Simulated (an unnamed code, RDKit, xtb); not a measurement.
# [C2H8Si2]+: from the formula to a structure, part 2 of 2

Task: start from the formula [C2H8Si2]+ (charge +1, odd number of electrons), draw up candidate structures, narrow them down in stages, and characterise the one that lies lowest at 600 K.

xtb, the unnamed code and PySCF; isolated molecules. Earlier steps stand in the parts before.

**10. The final energy**

Each finalist gets a single point at CCSD(T)/def2-SVP + MP2/def2-TZVPP - MP2/def2-SVP.

c150a, CCSD(T)/def2-SVP:

The input, input.yaml:

```yaml
crystal:
  periodic: [false, false, false]
  atoms:
    - {symbol: C, position_ang: [-0.077873, 2.660354, -1.562357]}
    - {symbol: C, position_ang: [-0.146831, 0.051930, 0.265448]}
    - {symbol: Si, position_ang: [0.080624, 1.871953, 0.094937]}
    - {symbol: Si, position_ang: [0.548426, 3.124375, 1.899472]}
    - {symbol: H, position_ang: [0.653538, 2.207402, -2.254318]}
    - {symbol: H, position_ang: [-1.081820, 2.452061, -1.971798]}
    - {symbol: H, position_ang: [0.079747, 3.747487, -1.535626]}
    - {symbol: H, position_ang: [0.582875, -0.469819, -0.378162]}
    - {symbol: H, position_ang: [-1.152558, -0.226085, -0.095341]}
    - {symbol: H, position_ang: [-0.027545, -0.298965, 1.299882]}
    - {symbol: H, position_ang: [0.676175, 2.492073, 3.233327]}
    - {symbol: H, position_ang: [0.731240, 4.588448, 1.763924]}
basis:
  gaussian: {orbitals: def2-SVP}
scf: {omitted_lower_state_checks: [cluster_reference]}
magnetization: {spin_polarized: true, initial_magnetization: 1}
total_charge: 1
correlation: {method: ccsd_t, frozen_orbitals: {C: 1, Si: 5, H: 0}}
```

Run with:

```bash
$ dft run input.yaml --threads 2 --pin off --max-ram 4350MiB --events-out events.jsonl --progress --plain --runs-dir runs
```

The program printed, shortened:

```text
Warning: RAYON_NUM_THREADS=2 ignored (pool sized by the plan → 2); use --threads N
Functional definition: HF
  name "HF"
[...]
1046 factors; integrals over basis functions are off by at most 1.2e-3 eV
[...]
mean field -17898.14587358 eV, -657.7447290550 hartree, gradient 2.0e-6 eV, S^2 0.759402; 1 other end points of the search recorded, 0 dependent functions left out
12 core orbitals not correlated: weight in the atoms' cores, before any rotation towards them, 1.000 or more for the frozen orbitals, at most 0.000 for the correlated occupied ones
reference -17898.14587358 eV, -657.7447290550 hartree; 12, 11 occupied and 80, 81 virtual orbitals, 1046 factors
second order -12.28599820 eV of doubles, -0.00000000 eV of singles
cycle   1  -13.50594413 eV  change    -1.2e0 eV  update   8.6e-2
[...]
cycle  10  -14.00399748 eV  change    4.0e-6 eV  update   1.4e-5
perturbative correction -0.42568733 eV, -0.0156437209 hartree
Total energy: -17912.57555839 eV, -658.2750101911 hartree
Checks for a lower state left out: cluster_reference
```

It took 19 s on 2 threads of Arm Neoverse V1, shared host; peak memory 0.82 GiB.

**11. c150a at MP2/def2-TZVPP**

input.yaml, as its differences from that of step 10:

```diff
@@ -16,6 +16,10 @@
 basis:
-  gaussian: {orbitals: def2-SVP}
-scf: {omitted_lower_state_checks: [cluster_reference]}
-magnetization: {spin_polarized: true, initial_magnetization: 1}
+  gaussian:
+    orbitals: def2-TZVPP
 total_charge: 1
-correlation: {method: ccsd_t, frozen_orbitals: {C: 1, Si: 5, H: 0}}
+magnetization:
+  spin_polarized: true
+  initial_magnetization: 1
+correlation:
+  method: mp2
+  frozen_orbitals: {C: 1, Si: 5, H: 0}
```

Run with:

```bash
$ dft run input.yaml --threads 2 --pin off --max-ram 4350MiB --events-out events.jsonl --progress --plain --runs-dir runs
```

The program printed, shortened:

```text
Warning: RAYON_NUM_THREADS=2 ignored (pool sized by the plan → 2); use --threads N
Functional definition: HF
  name "HF"
[...]
1459 factors; integrals over basis functions are off by at most 1.2e-3 eV
[...]
mean field -17906.18984879 eV, -658.0403396916 hartree, gradient 2.0e-6 eV, S^2 0.762347; 1 other end points of the search recorded, 0 dependent functions left out
12 core orbitals not correlated: weight in the atoms' cores, before any rotation towards them, 1.000 or more for the frozen orbitals, at most 0.000 for the correlated occupied ones
reference -17906.18984879 eV, -658.0403396916 hartree; 12, 11 occupied and 234, 235 virtual orbitals, 1459 factors
second order -15.10108712 eV of doubles, -0.00000000 eV of singles
Total energy: -17921.29093591 eV, -658.5952944075 hartree
```

Run time: 9.6 s. Hardware: 2 threads of Arm Neoverse V1, shared host; peak memory 0.7 GiB.

**12. c826a at CCSD(T)/def2-SVP**

The input, input.yaml:

```yaml
crystal:
  periodic: [false, false, false]
  atoms:
    - {symbol: C, position_ang: [0.868255, 2.010994, -2.022714]}
    - {symbol: C, position_ang: [-0.091243, 2.682004, 2.135069]}
    - {symbol: Si, position_ang: [-0.159028, 0.874556, -0.996163]}
    - {symbol: Si, position_ang: [-0.656582, 1.222519, 1.159933]}
    - {symbol: H, position_ang: [1.216348, 2.888389, -1.460409]}
    - {symbol: H, position_ang: [0.279224, 2.348261, -2.892923]}
    - {symbol: H, position_ang: [1.741525, 1.460286, -2.412688]}
    - {symbol: H, position_ang: [-0.708569, -0.361118, -1.606623]}
    - {symbol: H, position_ang: [-1.498102, 0.191027, 1.815229]}
    - {symbol: H, position_ang: [0.523763, 3.372738, 1.541915]}
    - {symbol: H, position_ang: [0.490842, 2.334761, 3.006024]}
    - {symbol: H, position_ang: [-0.970982, 3.222777, 2.524409]}
basis:
  gaussian:
    orbitals: def2-SVP
scf:
  omitted_lower_state_checks: [cluster_reference]
magnetization:
  spin_polarized: true
  initial_magnetization: 1
correlation:
  method: ccsd_t
  frozen_orbitals: {C: 1, Si: 5, H: 0}
total_charge: 1
```

Run with:

```bash
$ dft run input.yaml --threads 2 --pin off --max-ram 4350MiB --events-out events.jsonl --progress --plain --runs-dir runs
```

The program printed, shortened:

```text
Warning: RAYON_NUM_THREADS=2 ignored (pool sized by the plan → 2); use --threads N
Functional definition: HF
  name "HF"
[...]
1046 factors; integrals over basis functions are off by at most 9.9e-4 eV
[...]
mean field -17898.11052006 eV, -657.7434298370 hartree, gradient 6.8e-6 eV, S^2 0.758394; 0 other end points of the search recorded, 0 dependent functions left out
12 core orbitals not correlated: weight in the atoms' cores, before any rotation towards them, 1.000 or more for the frozen orbitals, at most 0.000 for the correlated occupied ones
reference -17898.11052006 eV, -657.7434298370 hartree; 12, 11 occupied and 80, 81 virtual orbitals, 1046 factors
second order -12.28705950 eV of doubles, -0.00000000 eV of singles
cycle   1  -13.51188658 eV  change    -1.2e0 eV  update   8.5e-2
[...]
cycle   9  -14.00765707 eV  change    2.0e-6 eV  update   1.2e-5
perturbative correction -0.42650797 eV, -0.0156738786 hartree
Total energy: -17912.54468509 eV, -658.2738756182 hartree
Checks for a lower state left out: cluster_reference
```

Run time: 17 s. Hardware: 2 threads of Arm Neoverse V1, shared host; peak memory 0.81 GiB.

**13. Putting it together**

Energies in kcal/mol from c150a; G adds the thermal terms to the CCSD(T)/def2-SVP + MP2/def2-TZVPP - MP2/def2-SVP energy.

```csv
label,SMILES,spin,PBE0-D3(BJ)/def2-SVP,HF/def2-SVP,MP2/def2-SVP,CCSD(T)/def2-SVP + MP2/def2-TZVPP - MP2/def2-SVP,G,share at equilibrium,T1
c150a,C[Si](C)[SiH2+],doublet,0.0,0.0,0.0,0.0,0.0,78.5 %,0.012
c826a,C[SiH][SiH+]C,doublet,0.7,0.8,0.8,0.8,1.6,20.3 %,0.011
c246d,[CH3][SiH]1[CH2][SiH2]1 ‡,doublet,6.8,8.7,5.2,4.9,5.0,1.2 %,0.013
```

‡ marks the bonded skeleton alone, with all bonds drawn single: no Lewis structure was assigned that passes a check against the bond lengths.

Lowest found: c150a, `C[Si](C)[SiH2+]`, a doublet of point group C2v. Bond lengths: C1–Si3 1.842 Å, C2–Si3 1.842 Å, Si3–Si4 2.246 Å, C1–H5 1.104 Å, C1–H6 1.104 Å, C1–H7 1.099 Å, C2–H8 1.104 Å, C2–H9 1.104 Å, C2–H10 1.099 Å, Si4–H11 1.482 Å, Si4–H12 1.482 Å. Some angles: C1–Si3–C2 119.7°, C1–Si3–Si4 120.1°, C2–Si3–Si4 120.2°, Si3–C1–H5 109.3°, Si3–C1–H6 109.3°, Si3–C1–H7 112.9°, Si3–C2–H8 109.4°, Si3–C2–H9 109.3°, Si3–C2–H10 112.9°, Si3–Si4–H11 120.2°.

```xyz
12

C    -0.0779    2.6604   -1.5624
C    -0.1468    0.0519    0.2654
Si    0.0806    1.8720    0.0949
Si    0.5484    3.1244    1.8995
H     0.6535    2.2074   -2.2543
H    -1.0818    2.4521   -1.9718
H     0.0797    3.7475   -1.5356
H     0.5829   -0.4698   -0.3782
H    -1.1526   -0.2261   -0.0953
H    -0.0275   -0.2990    1.2999
H     0.6762    2.4921    3.2333
H     0.7312    4.5884    1.7639
```

**14. Density, orbitals and dipole (PBE0/def2-TZVPD)**

The input, input.yaml:

```yaml
crystal:
  periodic: [false, false, false]
  atoms:
    - symbol: C
      position_ang: [-0.077873, 2.660354, -1.562357]
    - symbol: C
      position_ang: [-0.146831, 0.051930, 0.265448]
    - symbol: Si
      position_ang: [0.080624, 1.871953, 0.094937]
    - symbol: Si
      position_ang: [0.548426, 3.124375, 1.899472]
    - symbol: H
      position_ang: [0.653538, 2.207402, -2.254318]
    - symbol: H
      position_ang: [-1.081820, 2.452061, -1.971798]
    - symbol: H
      position_ang: [0.079747, 3.747487, -1.535626]
    - symbol: H
      position_ang: [0.582875, -0.469819, -0.378162]
    - symbol: H
      position_ang: [-1.152558, -0.226085, -0.095341]
    - symbol: H
      position_ang: [-0.027545, -0.298965, 1.299882]
    - symbol: H
      position_ang: [0.676175, 2.492073, 3.233327]
    - symbol: H
      position_ang: [0.731240, 4.588448, 1.763924]
basis:
  gaussian: {orbitals: def2-TZVPD}
total_charge: 1
magnetization: {spin_polarized: true, initial_magnetization: 1}
hamiltonian: {xc: {name: PBE0}}
output: {forces: true, orbitals: {seedname: orbitals}}
```

Run with:

```bash
$ dft run input.yaml --threads 2 --pin off --max-ram 4350MiB --events-out events.jsonl --progress --plain --runs-dir runs
```

The program printed, shortened:

```text
Warning: RAYON_NUM_THREADS=2 ignored (pool sized by the plan → 2); use --threads N
Functional definition: PBE0
  name "PBE0"
[...]
1348 factors; their error is unknown
[...]
mean field -17943.57018318 eV, -659.4140416430 hartree, gradient 4.8e-5 eV, S^2 0.755291; 0 other end points of the search recorded, 0 dependent functions left out
[...]
reference -17943.57021902 eV, -659.4140429602 hartree; 24, 23 occupied and 208, 209 virtual orbitals, 1348 factors
[...]
Atom 7 at     0.582875    -0.469819    -0.378162 Å, force    -0.175741     0.128843     0.159776 eV/Å
Atom 8 at    -1.152558    -0.226085    -0.095341 Å, force     0.244391     0.069240     0.091396 eV/Å
Atom 9 at    -0.027545    -0.298965     1.299882 Å, force    -0.029790     0.102424    -0.270165 eV/Å
Atom 10 at     0.676175     2.492073     3.233327 Å, force    -0.006455     0.075843    -0.105450 eV/Å
Atom 11 at     0.731240     4.588448     1.763924 Å, force    -0.011665    -0.124727     0.035092 eV/Å
Dipole moment:     0.012402     0.033261     0.047985 e Å
```

Wall time 14 s (2 threads of Arm Neoverse V1, shared host); peak memory 0.76 GiB.

**15. Frequencies after a tight-binding relaxation (GFN2-xTB)**

The input, start.xyz:

```xyz
12
c150a
C     -0.077873     2.660354    -1.562357
C     -0.146831     0.051930     0.265448
Si     0.080624     1.871953     0.094937
Si     0.548426     3.124375     1.899472
H      0.653538     2.207402    -2.254318
H     -1.081820     2.452061    -1.971798
H      0.079747     3.747487    -1.535626
H      0.582875    -0.469819    -0.378162
H     -1.152558    -0.226085    -0.095341
H     -0.027545    -0.298965     1.299882
H      0.676175     2.492073     3.233327
H      0.731240     4.588448     1.763924
```

Run with:

```bash
$ xtb start.xyz --gfn 2 --ohess tight --chrg 1 --uhf 1
```

The program printed, shortened:

```text
[...]
         ::                     SUMMARY                     ::
         :::::::::::::::::::::::::::::::::::::::::::::::::::::
         :: total energy             -11.347512444539 Eh    ::
         :: gradient norm              0.000058162813 Eh/a0 ::
         :: HOMO-LUMO gap              1.567373180867 eV    ::
         ::.................................................::
         :: SCC energy               -11.504436433212 Eh    ::
         :: -> isotropic ES            0.102352683084 Eh    ::
         :: -> anisotropic ES         -0.016988755879 Eh    ::
         :: -> anisotropic XC         -0.000537180004 Eh    ::
         :: -> dispersion             -0.006372831466 Eh    ::
         :: repulsion energy           0.156923988673 Eh    ::
         :: add. restraining           0.000000000000 Eh    ::
         :: total charge               1.000000000000 e     ::
         :::::::::::::::::::::::::::::::::::::::::::::::::::::
[...]
          | TOTAL ENERGY              -11.347512444569 Eh   |
          | TOTAL ENTHALPY            -11.250294413485 Eh   |
          | TOTAL FREE ENERGY         -11.292924289008 Eh   |
          | GRADIENT NORM               0.000058001086 Eh/α |
[...]
```

**16. One electron fewer at the same geometry (PBE0/def2-TZVPD)**

The input, input.yaml:

```yaml
crystal:
  periodic: [false, false, false]
  atoms:
    - {symbol: C, position_ang: [-0.077873, 2.660354, -1.562357]}
    - {symbol: C, position_ang: [-0.146831, 0.051930, 0.265448]}
    - {symbol: Si, position_ang: [0.080624, 1.871953, 0.094937]}
    - {symbol: Si, position_ang: [0.548426, 3.124375, 1.899472]}
    - {symbol: H, position_ang: [0.653538, 2.207402, -2.254318]}
    - {symbol: H, position_ang: [-1.081820, 2.452061, -1.971798]}
    - {symbol: H, position_ang: [0.079747, 3.747487, -1.535626]}
    - {symbol: H, position_ang: [0.582875, -0.469819, -0.378162]}
    - {symbol: H, position_ang: [-1.152558, -0.226085, -0.095341]}
    - {symbol: H, position_ang: [-0.027545, -0.298965, 1.299882]}
    - {symbol: H, position_ang: [0.676175, 2.492073, 3.233327]}
    - {symbol: H, position_ang: [0.731240, 4.588448, 1.763924]}
basis:
  gaussian:
    orbitals: def2-TZVPD
hamiltonian:
  xc: {name: PBE0}
total_charge: 2
```

Run with:

```bash
$ dft run input.yaml --threads 2 --pin off --max-ram 4350MiB --events-out events.jsonl --progress --plain --runs-dir runs
```

The program printed, shortened:

```text
Warning: RAYON_NUM_THREADS=2 ignored (pool sized by the plan → 2); use --threads N
Functional definition: PBE0
  name "PBE0"
[...]
1348 factors; their error is unknown
[...]
mean field -17930.06592322 eV, -658.9177692433 hartree, gradient 7.1e-5 eV, S^2 0.000000; 0 other end points of the search recorded, 0 dependent functions left out
reference -17930.06595854 eV, -658.9177705411 hartree; 23, 23 occupied and 209, 209 virtual orbitals, 1348 factors
Total energy: -17930.06595854 eV, -658.9177705411 hartree
```

Run time: 4.8 s. Hardware: 2 threads of Arm Neoverse V1, shared host.

Difference from the parent: 13.50 eV. Only this spin of the product was run; a higher spin can lie lower.

**17. One electron more at the same geometry (PBE0/def2-TZVPD)**

input.yaml, as its differences from that of step 16:

```diff
@@ -18,4 +18,8 @@
     orbitals: def2-TZVPD
+total_charge: 0
+magnetization:
+  spin_polarized: false
 hamiltonian:
-  xc: {name: PBE0}
-total_charge: 2
+  xc: pbe0
+scf:
+  lower_state_search: "off"
```

Run with:

```bash
$ dft run input.yaml --threads 2 --pin off --max-ram 4350MiB --events-out events.jsonl --progress --plain --runs-dir runs
```

The program printed, shortened:

```text
Warning: RAYON_NUM_THREADS=2 ignored (pool sized by the plan → 2); use --threads N
Functional definition: PBE0
  name "PBE0"
[...]
1348 factors; their error is unknown
[...]
mean field -17950.39501917 eV, -659.6648497398 hartree, gradient 1.1e-6 eV, S^2 0.000000; 0 other end points of the search recorded, 0 dependent functions left out
reference -17950.39505928 eV, -659.6648512139 hartree; 24, 24 occupied and 208, 208 virtual orbitals, 1348 factors
Total energy: -17950.39505928 eV, -659.6648512139 hartree
Checks for a lower state left out: stability, starts, cluster_reference, orbital_swaps, neighbouring_geometries, increment
```

It took 3.6 s on 2 threads of Arm Neoverse V1, shared host.

Parent less the species with the added electron: 6.82 eV.

**18. The quartet at the same geometry (PBE0/def2-TZVPD)**

input.yaml, as its differences from that of step 17:

```diff
@@ -18,8 +18,7 @@
     orbitals: def2-TZVPD
-total_charge: 0
+total_charge: 1
 magnetization:
-  spin_polarized: false
+  spin_polarized: true
+  initial_magnetization: 3
 hamiltonian:
-  xc: pbe0
-scf:
-  lower_state_search: "off"
+  xc: {name: PBE0}
```

Run with:

```bash
$ dft run input.yaml --threads 2 --pin off --max-ram 4350MiB --events-out events.jsonl --progress --plain --runs-dir runs
```

The program printed, shortened:

```text
Warning: RAYON_NUM_THREADS=2 ignored (pool sized by the plan → 2); use --threads N
Functional definition: PBE0
  name "PBE0"
[...]
1348 factors; their error is unknown
[...]
mean field -17938.52493528 eV, -659.2286322026 hartree, gradient 1.3e-5 eV, S^2 3.758518; 4 other end points of the search recorded, 0 dependent functions left out
reference -17938.52497218 eV, -659.2286335585 hartree; 25, 22 occupied and 207, 210 virtual orbitals, 1348 factors
Total energy: -17938.52497218 eV, -659.2286335585 hartree
```

Run time: 20 s. Hardware: 2 threads of Arm Neoverse V1, shared host; peak memory 0.77 GiB.

It lies 5.05 eV above the doublet.

**19. Outcome**

The summary covers parts 1 to 2.

```
                                                       quantity                                                                                value
                                         lowest structure found                                                        C[Si](C)[SiH2+], doublet, C2v
                                                  next finalist                                     C[SiH][SiH+]C, doublet, 1.6 kcal/mol higher in G
                      share at equilibrium, among the finalists                                                                               78.5 %
                                                         funnel  82 starts, 38 minima at GFN2-xTB, 17 screening runs, 3 rescued, 6 relaxed, 3 ranked
harmonic wavenumbers, lowest and highest (PBE0-D3(BJ)/def2-SVP)                                                                     67 and 3189 cm⁻¹
                            rotational constants, same geometry                                                        0.1862, 0.09603, 0.06491 cm⁻¹
           HOMO energy (highest over α and β) (PBE0/def2-TZVPD)                                                                            -11.55 eV
            LUMO energy (lowest over α and β) (PBE0/def2-TZVPD)                                                                             -8.53 eV
   vertical ionisation energy (to the singlet ion of charge +2)                                                                             13.50 eV
                 vertical recombination energy (electron added)                                                                              6.82 eV
                                  vertical quartet less doublet                                                                             +5.05 eV
```

**Reading.** The search ends on `C[Si](C)[SiH2+]`. The margin, 1.6 kcal/mol, is modest. PBE0-D3(BJ)/def2-SVP, HF/def2-SVP and MP2/def2-SVP already put its bonding pattern lowest among the structures in one piece. 21 minima inside the window were never screened. The search is not exhaustive (a finite list of starts, one conformer a finalist), so a lower isomer can't be ruled out. Patterns outside the rules of the enumeration were met only by chance.
